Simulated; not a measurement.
**BiPt: stackings**

Aim: for BiPt, find how other stackings of the layers compare in energy and gap.

Method: DFT PBE, scalar-relativistic, plane waves, PAW.

2 further runs of the same task are left out: 1 that didn't finish, 1 set aside as unsound or not needed.

### Step 1. The structure to begin with

Symmetry: Fm-3m, No. 225, cubic system. The conventional cell has a = 5.743 Å, b = 5.743 Å, c = 5.743 Å, α = 90.00°, β = 90.00°, γ = 90.00°. Around Bi (site symmetry m-3m) lie 6 Pt at 2.87 Å. Pt (site symmetry m-3m) is surrounded by 6 Bi at 2.87 Å.

As a file:

```
CELL_PARAMETERS angstrom
4.05881 0.00000 0.00000
-2.02940 3.51503 0.00000
0.00000 0.00000 9.95938
ATOMIC_POSITIONS crystal
Bi 0.00000 0.00000 0.00000
Pt 0.66667 0.33333 0.16667
Bi 0.33333 0.66667 0.33333
Pt 0.00000 0.00000 0.50000
Bi 0.66667 0.33333 0.66667
Pt 0.33333 0.66667 0.83333
```

This is a trial structure built by rule; it need not be a known or stable form of this composition.

This cell was relaxed beforehand with the same method: volume 23.68 Å³/atom, gap on the mesh none (metal).

### Step 2. The stacking AB

Close-packed layers are stacked in the order given (letters for the first element, the second between them) and fully relaxed; h and k in a name mark layers with hexagonal and cubic surroundings. Energies count from the base stacking, -12459.8872 eV an atom.

The cell holds 2 Bi, 2 Pt: a = 4.059 Å, b = 4.059 Å, c = 6.640 Å, α = 90.00°, β = 90.00°, γ = 120.00°.

### Step 3. Relaxation

input.yaml

```yaml
crystal:
  lattice:
    - [4.0588101437, 0.0, 0.0]
    - [-2.0294050719, 3.5150326936, 0.0]
    - [0.0, 0.0, 6.6395854507]
  atoms:
    - { symbol: Bi, position: [0.0, 0.0, 0.0] }
    - { symbol: Pt, position: [0.6666666667, 0.3333333333, 0.25] }
    - { symbol: Bi, position: [0.3333333333, 0.6666666667, 0.5] }
    - { symbol: Pt, position: [0.6666666667, 0.3333333333, 0.75] }
basis:
  ecutwfc: 420
kpoints:
  mp_grid: { grid: [12, 12, 6] }
hamiltonian:
  xc: pbe
scf:
  occupations: { method: gaussian, width: 0.1 }
output:
  forces: true
  stress: true
  eigenvalues: true
  populations: true
relax:
  adjacent_minimum: "off"
  f_tol: 0.01
  max_steps: 45
  cell: { stress_tol: 0.05 }
```

The run is started by

```
$ dft run input.yaml --threads 1 --pin off --max-ram 2560MiB --backend cpu --events-out ev --progress --plain --runs-dir out
```

The log of the run (excerpt; [...] marks lines left out):

```text
Warning: RAYON_NUM_THREADS=1 ignored (pool sized by the plan → 1); use --threads N
[...]
Pseudopotentials: kind: paw
Pseudopotential: Bi, paw, valence charge 15, recommended cutoff 420 eV (normal), Bi.paw
Pseudopotential: Pt, paw, valence charge 18, recommended cutoff 420 eV (normal), Pt.paw
Functional definition: PBE
[...]
Crystal: 4 atoms, lattice volume = 94.726 Å³
Basis set: ecut = 420 eV, 1811 PW (Γ), exchange–correlation on 60×60×90 points (8 copies of the dense FFT grid, shifted against one another)
Bands: 40, of which v1, the nominal top of the filled ones, is band 33 counted from 1 (32 counted from 0)
Symmetry: 24 space group operations
Space group: P63/mmc (ITA 194), of the structure as read, at distance tolerance 4.6e-5 Å
[...]
relax step   5: F+E_penalty+E_count = -49840.19765314 eV  Δ(F+E_penalty+E_count) = -1.191e-2 eV  max|allowed force component| = 9.252e-18 eV/Å  Δτ_max = 0.0000 Å  P = +0.320 GPa  Ω = 94.403 Å³  energy of the carried Pulay correction = +2.700e-4 eV  (5 SCF iters, dr2 threshold 4.00e-7 eV, accepted)
[...]
relax step   6: F+E_penalty+E_count = -49839.91600963 eV  Δ(F+E_penalty+E_count) = +2.816e-1 eV  max|allowed force component| = 7.806e-18 eV/Å  Δτ_max = 0.0000 Å  P = -8.422 GPa  Ω = 104.159 Å³  energy of the carried Pulay correction = -2.716e-3 eV  (6 SCF iters, dr2 threshold 4.00e-7 eV, [...]
SCF iter   5: F=—  HF=-49840.203931 eV  |F-HF|=—  |Δ(HF+E_count)|=   7.07e-6  Δρ=3.99e-5  dr2=1.17e-6  ethr=3.06e-8  ⟨swp⟩=2.0  Hψ=4964  notcnv=0
```

### Step 4. More of the same log: stacking AB

Output, continued:

```text
SCF iter   6: F=—  HF=-49840.203932 eV  |F-HF|=—  |Δ(HF+E_count)|=   1.23e-6  Δρ=6.47e-6  dr2=4.54e-8  ethr=1.77e-9  ⟨swp⟩=2.0  Hψ=4840  notcnv=0
SCF iter   7: F=—  HF=-49840.203932 eV  |F-HF|=—  |Δ(HF+E_count)|=   3.08e-8  Δρ=1.75e-6  dr2=2.08e-9  ethr=6.88e-11  ⟨swp⟩=2.6  Hψ=5161  notcnv=0
SCF iter   8: F=-49840.203932 eV  HF=-49840.203932 eV  |F-HF|=2.18e-11  |Δ(HF+E_count)|=  5.75e-10  Δρ=2.64e-7  dr2=3.40e-11  ethr=1.00e-12  ⟨swp⟩=4.1  Hψ=14787  notcnv=0
SCF 7 converged in 8 iterations: F = -49840.203932 eV  dr2 = 3.40e-11
relax step   7: F+E_penalty+E_count = -49840.20393243 eV  Δ(F+E_penalty+E_count) = -6.279e-3 eV  max|allowed force component| = 1.619e-17 eV/Å  Δτ_max = 0.0000 Å  P = +0.017 GPa  Ω = 94.551 Å³  energy of the carried Pulay correction = +2.140e-4 eV  (8 SCF iters, accepted)
Crystal: 4 atoms, lattice volume = 94.560 Å³
iter 1 solved again at ethr=1.15e-8 eV; its pass at ethr=3.10e-3 eV (dr2=7.58e-6 eV) is discarded
SCF iter   1: F=—  HF=-49840.203941 eV  |F-HF|=—  |Δ(HF+E_count)|=         —  Δρ=7.94e-5  dr2=1.81e-6  ethr=1.15e-8  ⟨swp⟩=3.0  Hψ=14829  notcnv=0
preconditioner: auto → LDOS  [metal: Δε(μ)=0.027 eV  Ē_g=15.561 eV  σ=0.100 eV  W_gap=0.15  n_scr=22 (ndim 8)  ℏωp=27.0 eV  f_vac=0.022  D(μ)=2.47/eV (n_scr^D=20)  β→1.0]
SCF iter   2: F=—  HF=-49840.203956 eV  |F-HF|=—  |Δ(HF+E_count)|=   1.50e-5  Δρ=1.18e-5  dr2=1.21e-7  ethr=2.75e-9  ⟨swp⟩=2.0  Hψ=4053  notcnv=0
SCF iter   3: F=—  HF=-49840.203956 eV  |F-HF|=—  |Δ(HF+E_count)|=   1.70e-9  Δρ=5.47e-6  dr2=2.50e-8  ethr=3.48e-11  ⟨swp⟩=6.4  Hψ=13500  notcnv=0
SCF iter   4: F=-49840.203956 eV  HF=-49840.203956 eV  |F-HF|=8.95e-10  |Δ(HF+E_count)|=   6.75e-9  Δρ=1.31e-6  dr2=1.49e-9  ethr=3.48e-11  ⟨swp⟩=4.0  Hψ=9352  notcnv=0
SCF 8 converged in 4 iterations: F = -49840.203956 eV  dr2 = 1.49e-9
relax step   8: F+E_penalty+E_count = -49840.20395584 eV  Δ(F+E_penalty+E_count) = -2.341e-5 eV  max|allowed force component| = 4.337e-18 eV/Å  Δτ_max = 0.0000 Å  P = -0.001 GPa  Ω = 94.560 Å³  energy of the carried Pulay correction = +2.106e-4 eV  (4 SCF iters, dr2 threshold 2.29e-8 eV, accepted)
Basis set: ecut = 420 eV, 1849 PW (Γ), exchange–correlation on 60×60×80 points (8 copies of the dense FFT grid, shifted against one another)
Initial wavefunctions: pseudopotential atomic-orbital guess (no wavefunctions were taken with the density)
iter 1 solved again at ethr=7.55e-8 eV; its pass at ethr=3.10e-3 eV (dr2=4.98e-5 eV) is discarded
SCF iter   1: F=—  HF=-49840.200650 eV  |F-HF|=—  |Δ(HF+E_count)|=         —  Δρ=1.01e-3  dr2=3.35e-5  ethr=7.55e-8  ⟨swp⟩=4.0  Hψ=20499  notcnv=0
preconditioner: auto → LDOS  [metal: Δε(μ)=0.027 eV  Ē_g=15.562 eV  σ=0.100 eV  W_gap=0.15  n_scr=22 (ndim 8)  ℏωp=27.0 eV  f_vac=0.021  D(μ)=2.47/eV (n_scr^D=20)  β→1.0]
SCF iter   2: F=—  HF=-49840.207477 eV  |F-HF|=—  |Δ(HF+E_count)|=   6.83e-3  Δρ=6.68e-5  dr2=4.82e-6  ethr=5.08e-8  ⟨swp⟩=3.0  Hψ=5805  notcnv=0
SCF iter   3: F=—  HF=-49840.207462 eV  |F-HF|=—  |Δ(HF+E_count)|=   1.59e-5  Δρ=2.70e-5  dr2=5.63e-7  ethr=7.30e-9  ⟨swp⟩=2.0  Hψ=5371  notcnv=0
SCF iter   4: F=—  HF=-49840.207462 eV  |F-HF|=—  |Δ(HF+E_count)|=   3.41e-7  Δρ=4.44e-6  dr2=3.17e-8  ethr=8.52e-10  ⟨swp⟩=2.0  Hψ=5370  notcnv=0
SCF iter   5: F=—  HF=-49840.207462 eV  |F-HF|=—  |Δ(HF+E_count)|=   3.01e-8  Δρ=1.48e-6  dr2=2.76e-9  ethr=4.80e-11  ⟨swp⟩=2.0  Hψ=4228  notcnv=0
SCF iter   6: F=—  HF=-49840.207462 eV  |F-HF|=—  |Δ(HF+E_count)|=   1.89e-9  Δρ=3.42e-7  dr2=1.26e-10  ethr=4.18e-12  ⟨swp⟩=2.0  Hψ=4915  notcnv=0
SCF iter   7: F=-49840.207462 eV  HF=-49840.207462 eV  |F-HF|=1.46e-11  |Δ(HF+E_count)|=  1.46e-11  Δρ=4.65e-8  dr2=1.48e-12  ethr=1.00e-12  ⟨swp⟩=5.1  Hψ=11405  notcnv=0
SCF 9 converged in 7 iterations: F = -49840.207462 eV  dr2 = 1.48e-12
relax step   9: F+E_penalty+E_count = -49840.20746193 eV  Δ(F+E_penalty+E_count) = -3.506e-3 eV  max|allowed force component| = 5.782e-18 eV/Å  Δτ_max = 0.0000 Å  P = +0.088 GPa  Ω = 94.560 Å³  stress off target by 1.45e-1 GPa  SCF on the basis re-selected at this cell (its energy is not comparable with the rows above)  (7 SCF iters)
basis re-selected at this cell: Δ(F+E_penalty+E_count) = -3.506e-3 eV, ΔP = +0.089 GPa vs the last step (what re-selecting the basis moved, of the pressure what is left beyond the Pulay correction that the steps carried, after the strain that the cell walked since its last selection, with what the two solves' SCF thresholds leave and, on support functions, any second-order correction that the steps lacked; it is no measure of the basis error at this ecutwfc). The dense FFT grid was sized anew with the basis: this SCF ran on 30×30×40 points, the steps before it on 30×30×45, so part of this shift can come from that change (see relax.cell in the input reference). This SCF's stress stands 1.45e-1 GPa from its target on what of the cell is left free (relax.cell.stress_tol is 5.00e-2 GPa) and its largest allowed force component is 5.78e-18 eV/Å (relax.f_tol is 1.00e-2 eV/Å): not within both, so this SCF does not close the relaxation
Crystal: 4 atoms, lattice volume = 94.642 Å³
iter 1 solved again at ethr=3.53e-8 eV; its pass at ethr=3.10e-3 eV (dr2=2.33e-5 eV) is discarded
SCF iter   1: F=—  HF=-49840.207525 eV  |F-HF|=—  |Δ(HF+E_count)|=         —  Δρ=1.30e-4  dr2=1.31e-5  ethr=3.53e-8  ⟨swp⟩=3.0  Hψ=14828  notcnv=0
preconditioner: auto → LDOS  [metal: Δε(μ)=0.023 eV  Ē_g=15.555 eV  σ=0.100 eV  W_gap=0.13  n_scr=22 (ndim 8)  ℏωp=27.0 eV  f_vac=0.021  D(μ)=2.47/eV (n_scr^D=20)  β→1.0]
SCF iter   2: F=—  HF=-49840.207526 eV  |F-HF|=—  |Δ(HF+E_count)|=   3.22e-7  Δρ=2.25e-5  dr2=3.74e-7  ethr=1.98e-8  ⟨swp⟩=2.0  Hψ=3720  notcnv=0
SCF iter   3: F=—  HF=-49840.207526 eV  |F-HF|=—  |Δ(HF+E_count)|=   4.99e-8  Δρ=1.22e-5  dr2=1.29e-7  ethr=8.01e-11  ⟨swp⟩=6.9  Hψ=14173  notcnv=0
SCF iter   4: F=-49840.207526 eV  HF=-49840.207526 eV  |F-HF|=3.20e-10  |Δ(HF+E_count)|=   2.78e-8  Δρ=1.34e-6  dr2=2.07e-9  ethr=8.01e-11  ⟨swp⟩=4.9  Hψ=9949  notcnv=0
SCF 10 converged in 4 iterations: F = -49840.207526 eV  dr2 = 2.07e-9
relax step  10: F+E_penalty+E_count = -49840.20752567 eV  Δ(F+E_penalty+E_count) = -6.373e-5 eV  max|allowed force component| = 2.978e-17 eV/Å  Δτ_max = 0.0000 Å  P = +0.010 GPa  Ω = 94.642 Å³  energy of the carried Pulay correction = -2.328e-5 eV  (4 SCF iters, dr2 threshold 5.29e-8 eV, accepted)
iter 1 solved again at ethr=2.47e-8 eV; its pass at ethr=3.10e-3 eV (dr2=1.63e-5 eV) is discarded
SCF iter   1: F=—  HF=-49840.207522 eV  |F-HF|=—  |Δ(HF+E_count)|=         —  Δρ=2.90e-6  dr2=3.39e-9  ethr=2.47e-8  ⟨swp⟩=4.1  Hψ=21466  notcnv=0
preconditioner: auto → LDOS  [metal: Δε(μ)=0.022 eV  Ē_g=15.555 eV  σ=0.100 eV  W_gap=0.12  n_scr=22 (ndim 8)  ℏωp=27.0 eV  f_vac=0.021  D(μ)=2.47/eV (n_scr^D=20)  β→1.0]
SCF iter   2: F=—  HF=-49840.207547 eV  |F-HF|=—  |Δ(HF+E_count)|=   2.47e-5  Δρ=1.13e-6  dr2=9.89e-10  ethr=5.14e-12  ⟨swp⟩=3.1  Hψ=7546  notcnv=0
SCF iter   3: F=—  HF=-49840.207547 eV  |F-HF|=—  |Δ(HF+E_count)|=  2.18e-10  Δρ=2.86e-7  dr2=6.25e-11  ethr=1.50e-12  ⟨swp⟩=2.0  Hψ=5311  notcnv=0
SCF iter   4: F=-49840.207547 eV  HF=-49840.207547 eV  |F-HF|=2.18e-11  |Δ(HF+E_count)|=    0.00e0  Δρ=6.40e-8  dr2=3.44e-12  ethr=1.00e-12  ⟨swp⟩=6.3  Hψ=11736  notcnv=0
SCF 11 converged in 4 iterations: F = -49840.207547 eV  dr2 = 3.44e-12
relax step  11: F+E_penalty+E_count = -49840.20754715 eV  Δ(F+E_penalty+E_count) = -2.148e-5 eV  max|allowed force component| = 2.168e-17 eV/Å  Δτ_max = 0.0000 Å  P = +0.009 GPa  Ω = 94.642 Å³  stress off target by 1.13e-2 GPa  SCF on the basis re-selected at this cell (its energy is not comparable with the rows above)  (4 SCF iters)
basis re-selected at this cell: Δ(F+E_penalty+E_count) = -2.148e-5 eV, ΔP = -0.000 GPa vs the last step (what re-selecting the basis moved, of the pressure what is left beyond the Pulay correction that the steps carried, after the strain that the cell walked since its last selection, with what the two solves' SCF thresholds leave and, on support functions, any second-order correction that the steps lacked; it is no measure of the basis error at this ecutwfc). This SCF's stress stands 1.13e-2 GPa from its target on what of the cell is left free (relax.cell.stress_tol is 5.00e-2 GPa) and its largest allowed force component is 2.17e-17 eV/Å (relax.f_tol is 1.00e-2 eV/Å): within both
SCF converged after 4 iterations
Free energy (F): -49840.207547 eV
Harris-Foulkes:  -49840.207547 eV  (|F-HF|=2.18e-11)
Internal energy: -49840.195208 eV  (E = F + TS)
E sigma→0 (E₀):  -49840.201378 eV
Entropy (-TS):   -0.012339 eV (-3.085 meV/atom)
Fermi energy:    14.902054 eV
--- Per-component energies (eV) ---
  E_band       = -620.932215
  E_kinetic    = 1882.922060
  E_local      = -7074.931111  (includes V_loc(G=0)·N_el)
  E_nonlocal   = 1523.295319
  E_hartree    = 2548.350044
  E_xc         = -826.102782
  E_vxc        = -894.233148  (∫ρ·V_xc dr)
  E_paw        = -40237.800748  (= ΣΔE_a)
  E_vpaw       = -1154.684966  (= ΣTr[D̂ρ^β])
  E_aug_tail   = -0.000491  (compensation charges beyond the density's cutoff)
  E_ewald      = -7655.927499
  E_smearing   = -0.012339  (= −TS)
  E_closure    = -0.000000  (closes the sum)
  Σ components = -49840.207547   (vs F -49840.207547, Δ=0.00e0)
--- Forces (eV/Å), atoms counted from 1 ---
  atom   1  Bi    -0.00000000     0.00000000     0.00000000
  atom   2  Pt     0.00000000     0.00000000     0.00000000
  atom   3  Bi     0.00000000    -0.00000000     0.00000000
  atom   4  Pt     0.00000000     0.00000000     0.00000000
  max |Σ_I F_I| component: 1.16e-18 eV/Å
--- Stress (GPa, compression-positive) ---
        0.011311       0.000000       0.000000
        0.000000       0.011311       0.000000
        0.000000       0.000000       0.005484
  P = ⅓ Tr σ = 0.0094 GPa (0.094 kbar)
--- Band table (eV; the first three rows and the last of 76) ---
  k-point 0: bands = ["-83.2020", "-83.1912", "-37.6368", "-37.4291", "-37.4291", "-37.4060", "-37.4060", "-37.3940", "-8.0358", "-8.0358", "-8.0032", "-7.9988", "-7.9988", "-7.9914", "-7.9914", "-7.9828", "-7.9619", "-7.9619", "2.0525", "4.8562", "9.1722", "9.8487", "9.9564", "9.9564", "11.2907", "11.2907", "12.2126", "12.2126", "13.4072", "13.4072", "15.1933", "15.1933", "15.9653", "16.3422", "17.2234", "17.6785", "18.1451", "18.1451", "20.5934", "20.5934"]
  k-point 1: bands = ["-83.2013", "-83.1920", "-37.6208", "-37.4275", "-37.4275", "-37.4105", "-37.4076", "-37.4076", "-8.0336", "-8.0336", "-8.0016", "-8.0015", "-8.0015", "-7.9892", "-7.9892", "-7.9840", "-7.9637", "-7.9637", "2.1763", "4.5235", "9.6240", "10.0679", "10.0686", "10.0686", "11.3829", "11.3829", "12.0100", "12.0100", "13.0780", "13.0780", "15.1107", "15.5014", "15.6376", "15.6376", "17.9355", "18.0597", "18.0597", "18.2273", "20.6279", "20.6279"]
  k-point 2: bands = ["-83.1993", "-83.1939", "-37.5768", "-37.4554", "-37.4233", "-37.4233", "-37.4118", "-37.4118", "-8.0273", "-8.0273", "-8.0088", "-8.0088", "-7.9975", "-7.9873", "-7.9834", "-7.9834", "-7.9687", "-7.9687", "2.5386", "3.8231", "10.3947", "10.3947", "10.6137", "10.6686", "11.4953", "11.4953", "11.6474", "11.6474", "12.5424", "12.5424", "13.8267", "14.1771", "16.4561", "16.4561", "17.7707", "17.7707", "18.8637", "18.9903", "20.4784", "20.7562"]
  k-point 75: bands = ["-83.1966", "-83.1966", "-37.5162", "-37.5162", "-37.4182", "-37.4182", "-37.4179", "-37.4179", "-8.0160", "-8.0160", "-8.0039", "-8.0039", "-7.9885", "-7.9885", "-7.9869", "-7.9869", "-7.9690", "-7.9690", "3.9371", "3.9371", "9.9997", "9.9997", "10.0114", "10.0114", "11.3080", "11.3080", "11.9131", "11.9131", "12.1545", "12.1545", "12.9456", "12.9456", "13.5333", "13.5333", "19.2478", "19.2478", "20.3544", "20.3544", "20.8585", "20.8585"]
--- Relaxed structure (9 steps of the walk, 8 accepted, 2 SCFs on fresh bases) ---
  F+E_penalty+E_count = -49840.20754715 eV   max|allowed force component| = 2.168e-17 eV/Å   (the final SCF, on the basis selected at the relaxed cell)
  cell:  # Å, volume = 94.6424 Å³
    - [4.431637770846665, 3.151909943053025e-11, 0.0]
    - [-2.2158188854506293, 3.837910889908094, 0.0]
    - [0.0, 0.0, 5.5645084300315135]
  atoms:
    - { symbol: Bi, position: [-1.156482317371724e-17, -2.7755575615628907e-17, 4.834463332807894e-36] }
    - { symbol: Pt, position: [0.6666666666666666, 0.33333333333333337, 0.24999999999999997] }
    - { symbol: Bi, position: [0.3333333333333333, 0.6666666666666666, 0.49999999999999994] }
    - { symbol: Pt, position: [0.6666666666666666, 0.33333333333333337, 0.75] }
--- Löwdin populations: 4 sites ---
  site symbol       q [e]
     0     Bi     14.9232
     1     Pt     17.9244
     2     Bi     14.9232
     3     Pt     17.9244
  spilling = 0.004618 (of n_electrons = 66.000000)
```

It took 3.3 min on 1 thread of Intel Xeon Platinum 8375C at 2.90GHz (Ice Lake), shared host; peak memory 0.55 GiB.

Relaxation path:

```tsv
step	energy from step 1 (eV/cell)	largest force component (eV/Å)	pressure (GPa)	volume (Å³)
1	0.0000	0.0000	0.66	94.73
2	-0.2220	0.0000	-1.26	96.15
3	-0.3817	0.0000	1.00	93.73
4	-0.5309	0.0000	0.81	93.77
5	-0.5428	0.0000	0.32	94.40
6x	-0.2612	0.0000	-8.42	104.16
7	-0.5491	0.0000	0.02	94.55
8	-0.5491	0.0000	0.00	94.56
9	-0.5527	0.0000	0.09	94.56
10	-0.5527	0.0000	0.01	94.64
11	-0.5527	0.0000	0.01	94.64
```

Step 1 is the start. Steps 9, 11 repeat the geometry before on a plane-wave basis chosen anew for that cell, so the energy can jump there without any move; the table keeps such jumps. 1 step was tried and not accepted (marked x).

| input's cell | before | after | change |
| --- | --- | --- | --- |
| a (Å) | 4.059 | 4.432 | +9.2 % |
| b (Å) | 4.059 | 4.432 | +9.2 % |
| c (Å) | 6.640 | 5.565 | -16.2 % |
| volume (Å³/atom) | 23.68 | 23.66 | -0.1 % |

By site:

```tsv
atom	Löwdin electrons
Bi1	14.92
Pt2	17.92
Bi3	14.92
Pt4	17.92
```

The Löwdin counts miss 0.30 of the 66 electrons, which the atomic orbitals do not span, so they are no charges.

### Step 5. A further run, with the input changed

input.yaml

```yaml
crystal:
  lattice:
    - [4.4316377708, 0.0, 0.0]
    - [-2.2158188855, 3.8379108899, 0.0]
    - [0.0, 0.0, 5.56450843]
  atoms:
    - { symbol: Bi, position: [0.0, 0.0, 0.0] }
    - { symbol: Pt, position: [0.6666666667, 0.3333333333, 0.25] }
    - { symbol: Bi, position: [0.3333333333, 0.6666666667, 0.5] }
    - { symbol: Pt, position: [0.6666666667, 0.3333333333, 0.75] }
basis:
  ecutwfc: 420
kpoints:
  mp_grid: { grid: [12, 12, 6] }
hamiltonian:
  xc: pbe
scf:
  occupations: { method: gaussian, width: 0.1 }
  max_iter: 5
output:
  forces: true
  eigenvalues: true
  stress: true
```

The run is started by

```
$ dft run input.yaml --threads 1 --pin off --max-ram 2560MiB --backend cpu --events-out ev --progress --plain --runs-dir out
```

The log of the run (excerpt; [...] marks lines left out):

```text
Warning: RAYON_NUM_THREADS=1 ignored (pool sized by the plan → 1); use --threads N
[...]
[... 4 set-up lines as earlier in the session ...]
[...]
Crystal: 4 atoms, lattice volume = 94.642 Å³
[...]
--- Forces (eV/Å), atoms counted from 1 ---
  atom   1  Bi    -0.00000000     0.00000000     0.00000000
  atom   2  Pt     0.00000000     0.00000000     0.00000000
  atom   3  Bi    -0.00000000    -0.00000000     0.00000000
  atom   4  Pt    -0.00000000     0.00000000     0.00000000
[...]
--- Stress (GPa, compression-positive) ---
        0.011102      -0.000000       0.000000
       -0.000000       0.011102       0.000000
        0.000000       0.000000       0.005390
  P = ⅓ Tr σ = 0.0092 GPa (0.092 kbar)
--- Band table (eV; the first three rows and the last of 76) ---
[...]
```

Wall time 19 s (1 thread of Intel Xeon Platinum 8375C at 2.90GHz (Ice Lake), shared host); peak memory 0.52 GiB.

### Step 6. Can this result be trusted?

The program finished normally. That alone doesn't make the input a sound one.

In the input, scf.max_iter is 5. What could go wrong: too low a cap on iterations. Here it did no harm, as the sound run's energy shows (within 1 meV an atom).

To undo it: delete scf.max_iter (the default then holds).

```tsv
run	ending	energy change	pressure (GPa)	gap (eV)	force (eV/Å)	cycles	time
step 3	converged	0	0.0	0.00	0.00	-	3.3 min
altered	converged	0.0 meV/atom	0.0	0.00	0.00	5	19 s
```

The changed incidental keys doesn't alter the result here (within 0.5 meV/atom).

From the relaxation run:

- excess energy (meV/atom): -163.2
- layer spacing (Å): 2.782
- a (Å): 4.432
- gap on the mesh (eV): 0


### Step 7. The stacking AB


The cell holds 2 Bi, 2 Pt: a = 4.432 Å, b = 4.432 Å, c = 5.565 Å, α = 90.00°, β = 90.00°, γ = 120.00°.

[end of part 1 of 3]
